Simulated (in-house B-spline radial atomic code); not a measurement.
# Rn¹²⁺: excited configurations in jj coupling

How much energy does it take to promote electrons of Rn¹²⁺ to other shells? Each configuration is solved by itself and compared with the reference.

Method: Dirac-Hartree-Fock, average of configuration, Fermi nucleus, basis-set limit. Code: in-house B-spline radial atomic code version 1.

**1. The system**

| Item | Value |
| --- | --- |
| element | radon (Z = 86) |
| charge | +12 |
| electrons | 74 |
| configuration | 1s2 2s2 2p6 3s2 3p6 3d10 4s2 4p6 4d10 4f14 5s2 5p6 5d-4 5d+2 |
| Hamiltonian | Dirac-Coulomb |
| nucleus | Fermi, rms radius 5.691 fm |

In configurations, a minus sign after the shell means j = l − 1/2 and a plus sign j = l + 1/2; the count of electrons follows.

Input settings:

```ini
Z = 86
electrons = 74.0
configuration = 1s2 2s2 2p6 3s2 3p6 3d10 4s2 4p6 4d10 4f14 5s2 5p6 5d-4 5d+2
hamiltonian = dirac
method = hf
spin_polarised = False
nucleus = fermi
rms_radius = 5.6915
mass_number = 222
atomic_mass = 222.017576017
speed_of_light = 137.035999084
```

This reference run was done before. Its total energy is -23559.900917 hartree, and its levels are (the highest eight at most):

```csv
orbital,occupation,energy (eV),<r> (bohr)
4d5/2,6,-758.78,0.4015
4f5/2,6,-453.83,0.4007
4f7/2,8,-446.01,0.4056
5s1/2,2,-422.36,0.7605
5p1/2,2,-368.94,0.7953
5p3/2,4,-327.72,0.8606
5d3/2,4,-247.15,0.9591
5d5/2,2,-240.84,0.9823
```

**2. Configuration 1s2 2s2 2p6 3s2 3p6 3d10 4s2 4p6 4d10 4f14 5s2 5p-1 5p+4 5d-2 5d+4 8s1**

The settings differ from step 1 so:

```diff
@@ -2,3 +2,3 @@
 electrons = 74.0
-configuration = 1s2 2s2 2p6 3s2 3p6 3d10 4s2 4p6 4d10 4f14 5s2 5p6 5d-4 5d+2
+configuration = 1s2 2s2 2p6 3s2 3p6 3d10 4s2 4p6 4d10 4f14 5s2 5p-1 5p+4 5d-2 5d+4 8s1
 hamiltonian = dirac
```

From the run's result record (rounded, not every field):

```text
status: converged
scf [iteration, energy, orbital gradient]:
  - [1, -23529.9071217, 1.28]
  - [2, -23545.2109904, 0.596]
  - [3, -23548.6576162, 0.125]
  - [4, -23548.8335572, 0.0428]
  - [5, -23548.8455246, 0.0142]
  - [6, -23548.8476147, 0.0041]
  - [7, -23548.8477413, 0.000107]
  - [8, -23548.8477414, 1.18e-05]
  - [9, -23548.8477414, 4.73e-07]
energy [hartree]: {"total": -23548.8477413, "kinetic": 27887.6199531, "nuclear": -59377.4441243, "coulomb": 8344.68390838, "exact_exchange": -403.707478519}
breit [hartree]: {"gaunt": 32.82454, "retardation": -3.475267, "frequency_dependence": -0.7177143}
qed [hartree]: {"self_energy": 25.47076, "uehling": -5.756004, "wichmann_kroll": 0.2823277}
recoil [hartree]: 0.03418707
total_with_corrections [hartree]: -23500.1849084
orbitals [hartree, bohr; first row names the columns]:
  - ["name", "occ", "eps", "<r>"]
  - ["1s1/2", 2.0, -3649.7874, 0.015043]
  - ["2s1/2", 2.0, -677.38072, 0.062495]
  - ["2p1/2", 2.0, -650.91406, 0.051094]
  - ["2p3/2", 4.0, -549.69487, 0.060478]
  - ["3s1/2", 2.0, -175.28793, 0.16228]
  - ["3p1/2", 2.0, -163.34524, 0.15323]
  - ["3p3/2", 4.0, -140.18914, 0.17013]
  - ["3d3/2", 4.0, -121.03401, 0.14759]
  - ["3d5/2", 6.0, -116.23411, 0.15268]
  - ["4s1/2", 2.0, -49.638783, 0.35585]
  - ["4p1/2", 2.0, -44.312008, 0.35643]
  - ["4p3/2", 4.0, -38.435441, 0.38916]
  - ["4d3/2", 4.0, -29.833445, 0.39022]
  - ["4d5/2", 6.0, -28.744298, 0.40089]
  - ["4f5/2", 6.0, -17.488341, 0.39891]
  - ["4f7/2", 8.0, -17.233072, 0.40475]
  - ["5s1/2", 2.0, -16.127793, 0.75526]
  - ["5p1/2", 1.0, -14.126234, 0.78588]
  - ["5p3/2", 4.0, -12.751118, 0.85217]
  - ["5d3/2", 2.0, -9.587047, 0.94576]
  - ["5d5/2", 4.0, -9.458487, 0.96389]
  - ["8s1/2", 1.0, -2.7320553, 3.603]
sum_r [bohr^k]: {"-1": 690.5221, "1": 30.95116, "2": 32.07545}
energy_minus_base [hartree]: 11.0531757
energy_minus_base_with_corrections [hartree]: 11.0233871
```

Run time: 1.2 s. Hardware: 1 thread, shared host.

energy_minus_base is the energy less that of the reference run.

Radial density 4πr²n(r) and radial functions P(r) = rR(r):

```csv
r (bohr),4πr²n,5p3/2,5d5/2,8s1/2
0.00188,37.10,0.0072,0.0001,0.0445
0.00298,62.98,0.0165,0.0002,0.0564
0.00474,95.99,0.0368,0.0009,0.0656
0.00754,123.5,0.0783,0.0032,0.0645
0.0120,126.6,0.1544,0.0112,0.0410
0.0191,113.6,0.2668,0.0360,-0.0142
0.0303,134.7,0.3611,0.1022,-0.0827
0.0482,163.3,0.2776,0.2430,-0.0920
0.0767,131.3,-0.1358,0.4223,0.0326
0.122,154.9,-0.5098,0.3826,0.1441
0.194,105.0,0.0163,-0.1750,-0.0518
0.308,106.7,0.7437,-0.6627,-0.1799
0.490,58.64,-0.2197,0.0532,0.2145
0.780,25.73,-1.3114,1.1303,0.0509
1.24,7.172,-0.6761,0.8662,-0.3517
1.97,0.3860,-0.0697,0.1622,0.4612
3.14,0.1720,-0.0008,0.0042,-0.4146
4.99,0.1651,0.0000,0.0000,-0.4063
7.93,0.0001053,0.0000,0.0000,-0.0103
12.6,2.984e-10,0.0000,0.0000,0.0000
```

Clear maxima of the radial density (full grid of the record): 0.0095, 0.048, 0.12, 0.31, 4.0 bohr.

X-ray form factor of the spherical density:

```csv
sinθ/λ (1/Å),f (electrons)
0,74.000
0.1,72.014
0.2,68.172
0.3,63.197
0.4,57.454
0.6,46.862
0.8,38.658
1,32.430
1.4,23.317
1.8,17.828
2.5,13.384
4,7.667
6,4.702
```

**3. 1s2 2s2 2p6 3s2 3p6 3d10 4s2 4p6 4d-3 4d+6 4f14 5s2 5p6 5d-1 5d+5 7d+1**

Input settings:

```ini
Z = 86
electrons = 74.0
configuration = 1s2 2s2 2p6 3s2 3p6 3d10 4s2 4p6 4d-3 4d+6 4f14 5s2 5p6 5d-1 5d+5 7d+1
hamiltonian = dirac
method = hf
spin_polarised = False
nucleus = fermi
rms_radius = 5.6915
mass_number = 222
atomic_mass = 222.017576017
speed_of_light = 137.035999084
```

From the record:

```text
status: converged
scf [iteration, energy, orbital gradient]:
  - [1, -23510.811811, 1.33]
  - [2, -23529.0960535, 0.678]
  - [3, -23533.3682622, 0.136]
  - [4, -23533.6047259, 0.0442]
  - [5, -23533.6200313, 0.0171]
  - [6, -23533.6231471, 0.0035]
  - [7, -23533.6232427, 0.000116]
  - [8, -23533.6232428, 1.06e-05]
  - [9, -23533.6232428, 4.56e-07]
energy [hartree]: {"total": -23533.6232428, "kinetic": 27874.8417751, "nuclear": -59315.0636734, "coulomb": 8308.35920783, "exact_exchange": -401.760552334}
breit [hartree]: {"gaunt": 32.8071, "retardation": -3.473829, "frequency_dependence": -0.7181044}
qed [hartree]: {"self_energy": 25.47721, "uehling": -5.757063, "wichmann_kroll": 0.2823869}
recoil [hartree]: 0.03419429
total_with_corrections [hartree]: -23484.9713476
orbitals [hartree, bohr; first row names the columns]:
  - ["name", "occ", "eps", "<r>"]
  - ["1s1/2", 2.0, -3650.56, 0.015043]
  - ["2s1/2", 2.0, -678.18395, 0.062492]
  - ["2p1/2", 2.0, -651.6971, 0.051088]
  - ["2p3/2", 4.0, -550.51774, 0.060474]
  - ["3s1/2", 2.0, -175.96562, 0.16224]
  - ["3p1/2", 2.0, -164.03593, 0.15315]
  - ["3p3/2", 4.0, -140.8649, 0.17007]
  - ["3d3/2", 4.0, -121.672, 0.14772]
  - ["3d5/2", 6.0, -116.94556, 0.15259]
  - ["4s1/2", 2.0, -50.083054, 0.355]
  - ["4p1/2", 2.0, -44.632712, 0.35504]
  - ["4p3/2", 4.0, -38.86638, 0.38786]
  - ["4d3/2", 3.0, -30.257364, 0.38818]
  - ["4d5/2", 6.0, -29.201285, 0.39868]
  - ["4f5/2", 6.0, -17.830237, 0.39505]
  - ["4f7/2", 8.0, -17.694259, 0.40051]
  - ["5s1/2", 2.0, -16.347665, 0.74994]
  - ["5p1/2", 2.0, -14.109602, 0.78004]
  - ["5p3/2", 4.0, -12.898205, 0.84514]
  - ["5d3/2", 1.0, -9.6927889, 0.93491]
  - ["5d5/2", 5.0, -9.5171387, 0.95417]
  - ["7d5/2", 1.0, -3.0492082, 3.0296]
sum_r [bohr^k]: {"-1": 689.7968, "1": 30.59508, "2": 28.1453}
energy_minus_base [hartree]: 26.2776743
energy_minus_base_with_corrections [hartree]: 26.2369478
```

Wall time 1.1 s (1 thread, shared host).

**4. 1s2 2s2 2p6 3s2 3p6 3d10 4s2 4p6 4d10 4f-5 4f+8 5s2 5p6 5d-1 5d+5 6s1**

Input settings:

```ini
Z = 86
electrons = 74.0
configuration = 1s2 2s2 2p6 3s2 3p6 3d10 4s2 4p6 4d10 4f-5 4f+8 5s2 5p6 5d-1 5d+5 6s1
hamiltonian = dirac
method = hf
spin_polarised = False
nucleus = fermi
rms_radius = 5.6915
mass_number = 222
atomic_mass = 222.017576017
speed_of_light = 137.035999084
```

From the record:

```text
status: converged
scf [iteration, energy, orbital gradient]:
  - [1, -23527.9905573, 1.49]
  - [2, -23545.4815965, 0.645]
  - [3, -23549.5981174, 0.157]
  - [4, -23549.8275096, 0.0526]
  - [5, -23549.842628, 0.0162]
  - [6, -23549.8456245, 0.0035]
  - [7, -23549.8457239, 0.000115]
  - [8, -23549.845724, 9.11e-06]
  - [9, -23549.845724, 3.43e-07]
energy [hartree]: {"total": -23549.845724, "kinetic": 27894.7434873, "nuclear": -59378.3574582, "coulomb": 8336.72573826, "exact_exchange": -402.957491394}
breit [hartree]: {"gaunt": 32.85728, "retardation": -3.480518, "frequency_dependence": -0.7175984}
qed [hartree]: {"self_energy": 25.48261, "uehling": -5.758281, "wichmann_kroll": 0.2824433}
recoil [hartree]: 0.03419107
total_with_corrections [hartree]: -23501.1455918
orbitals [hartree, bohr; first row names the columns]:
  - ["name", "occ", "eps", "<r>"]
  - ["1s1/2", 2.0, -3649.8464, 0.015043]
  - ["2s1/2", 2.0, -677.58042, 0.062499]
  - ["2p1/2", 2.0, -651.09006, 0.051097]
  - ["2p3/2", 4.0, -549.8925, 0.060485]
  - ["3s1/2", 2.0, -175.59577, 0.16228]
  - ["3p1/2", 2.0, -163.63565, 0.15319]
  - ["3p3/2", 4.0, -140.49905, 0.17013]
  - ["3d3/2", 4.0, -121.27378, 0.14755]
  - ["3d5/2", 6.0, -116.55186, 0.15268]
  - ["4s1/2", 2.0, -49.797407, 0.35495]
  - ["4p1/2", 2.0, -44.43717, 0.35505]
  - ["4p3/2", 4.0, -38.551992, 0.38788]
  - ["4d3/2", 4.0, -29.83002, 0.38883]
  - ["4d5/2", 6.0, -28.861117, 0.39878]
  - ["4f5/2", 5.0, -17.586849, 0.39493]
  - ["4f7/2", 8.0, -17.370379, 0.40042]
  - ["5s1/2", 2.0, -16.048325, 0.75037]
  - ["5p1/2", 2.0, -13.8055, 0.78138]
  - ["5p3/2", 4.0, -12.59387, 0.84804]
  - ["5d3/2", 1.0, -9.4091041, 0.93843]
  - ["5d5/2", 5.0, -9.2220188, 0.95996]
  - ["6s1/2", 1.0, -6.9449273, 1.4528]
sum_r [bohr^k]: {"-1": 690.5328, "1": 29.06119, "2": 20.36164}
energy_minus_base [hartree]: 10.0551931
energy_minus_base_with_corrections [hartree]: 10.0627036
```

Wall time 1.1 s (1 thread, shared host).

**5. Run with 1s2 2s2 2p6 3s2 3p6 3d10 4s2 4p6 4d10 4f14 5s2 5p6 5d+5 6s1**

Input settings:

```ini
Z = 86
electrons = 74.0
configuration = 1s2 2s2 2p6 3s2 3p6 3d10 4s2 4p6 4d10 4f14 5s2 5p6 5d+5 6s1
hamiltonian = dirac
method = hf
spin_polarised = False
nucleus = fermi
rms_radius = 5.6915
mass_number = 222
atomic_mass = 222.017576017
speed_of_light = 137.035999084
```

From the record:

```text
status: converged
scf [iteration, energy, orbital gradient]:
  - [1, -23539.0392736, 1.4]
  - [2, -23553.6868283, 0.58]
  - [3, -23556.9599406, 0.14]
  - [4, -23557.1275704, 0.0477]
  - [5, -23557.1387388, 0.0139]
  - [6, -23557.1407526, 0.00377]
  - [7, -23557.1408709, 9.92e-05]
  - [8, -23557.1408709, 9.81e-06]
  - [9, -23557.1408709, 2.75e-07]
energy [hartree]: {"total": -23557.140871, "kinetic": 27900.3722382, "nuclear": -59434.9110482, "coulomb": 8383.19738901, "exact_exchange": -405.799449988}
breit [hartree]: {"gaunt": 32.84766, "retardation": -3.477948, "frequency_dependence": -0.717173}
qed [hartree]: {"self_energy": 25.47874, "uehling": -5.757767, "wichmann_kroll": 0.282418}
recoil [hartree]: 0.03417383
total_with_corrections [hartree]: -23508.4507684
orbitals [hartree, bohr; first row names the columns]:
  - ["name", "occ", "eps", "<r>"]
  - ["1s1/2", 2.0, -3649.1728, 0.015043]
  - ["2s1/2", 2.0, -676.83875, 0.062496]
  - ["2p1/2", 2.0, -650.36054, 0.051093]
  - ["2p3/2", 4.0, -549.15484, 0.06048]
  - ["3s1/2", 2.0, -174.76542, 0.16228]
  - ["3p1/2", 2.0, -162.83064, 0.15321]
  - ["3p3/2", 4.0, -139.6632, 0.17014]
  - ["3d3/2", 4.0, -120.49085, 0.14761]
  - ["3d5/2", 6.0, -115.71317, 0.15267]
  - ["4s1/2", 2.0, -49.13379, 0.35589]
  - ["4p1/2", 2.0, -43.812722, 0.35617]
  - ["4p3/2", 4.0, -37.928853, 0.38936]
  - ["4d3/2", 4.0, -29.296325, 0.39087]
  - ["4d5/2", 6.0, -28.24589, 0.40111]
  - ["4f5/2", 6.0, -16.970398, 0.39936]
  - ["4f7/2", 8.0, -16.728358, 0.40556]
  - ["5s1/2", 2.0, -15.775144, 0.75667]
  - ["5p1/2", 2.0, -13.502957, 0.78812]
  - ["5p3/2", 4.0, -12.38782, 0.85685]
  - ["5d5/2", 5.0, -9.0759419, 0.97288]
  - ["6s1/2", 1.0, -6.8865347, 1.4641]
sum_r [bohr^k]: {"-1": 691.1904, "1": 28.75496, "2": 19.93983}
energy_minus_base [hartree]: 2.76004613
energy_minus_base_with_corrections [hartree]: 2.75752706
```

Wall time 1 s (1 thread, shared host).

**6. All configurations in order**

| net move | configuration | energy above the reference (eV) | with Breit, QED, recoil (eV) | largest <r> (bohr) |
| --- | --- | --- | --- | --- |
| 4×5d3/2 → 3×5d5/2, 6s | 1s2 2s2 2p6 3s2 3p6 3d10 4s2 4p6 4d10 4f14 5s2 5p6 5d+5 6s1 | 75.105 | 75.036 | 1.46 |
| 4f5/2, 3×5d3/2 → 3×5d5/2, 6s | 1s2 2s2 2p6 3s2 3p6 3d10 4s2 4p6 4d10 4f-5 4f+8 5s2 5p6 5d-1 5d+5 6s1 | 273.62 | 273.82 | 1.45 |
| 2×5d3/2, 5p1/2 → 2×5d5/2, 8s | 1s2 2s2 2p6 3s2 3p6 3d10 4s2 4p6 4d10 4f14 5s2 5p-1 5p+4 5d-2 5d+4 8s1 | 300.77 | 299.96 | 3.60 |
| 4d3/2, 3×5d3/2 → 3×5d5/2, 7d5/2 | 1s2 2s2 2p6 3s2 3p6 3d10 4s2 4p6 4d-3 4d+6 4f14 5s2 5p6 5d-1 5d+5 7d+1 | 715.05 | 713.94 | 3.03 |

What this shows: The energies run from 75.105 eV (4×5d3/2 → 3×5d5/2, 6s) to 715.05 eV (4d3/2, 3×5d3/2 → 3×5d5/2, 7d5/2). 3 of them lie more than 2 % above the ionisation threshold that Koopmans' theorem gives (240.84 eV), where such states can decay by emitting an electron. Two partly filled shells share a symmetry and can mix in the average, which may lower the energy, for: 4d3/2, 3×5d3/2 → 3×5d5/2, 7d5/2. These are averages over configurations, without correlation, not spectroscopic levels.
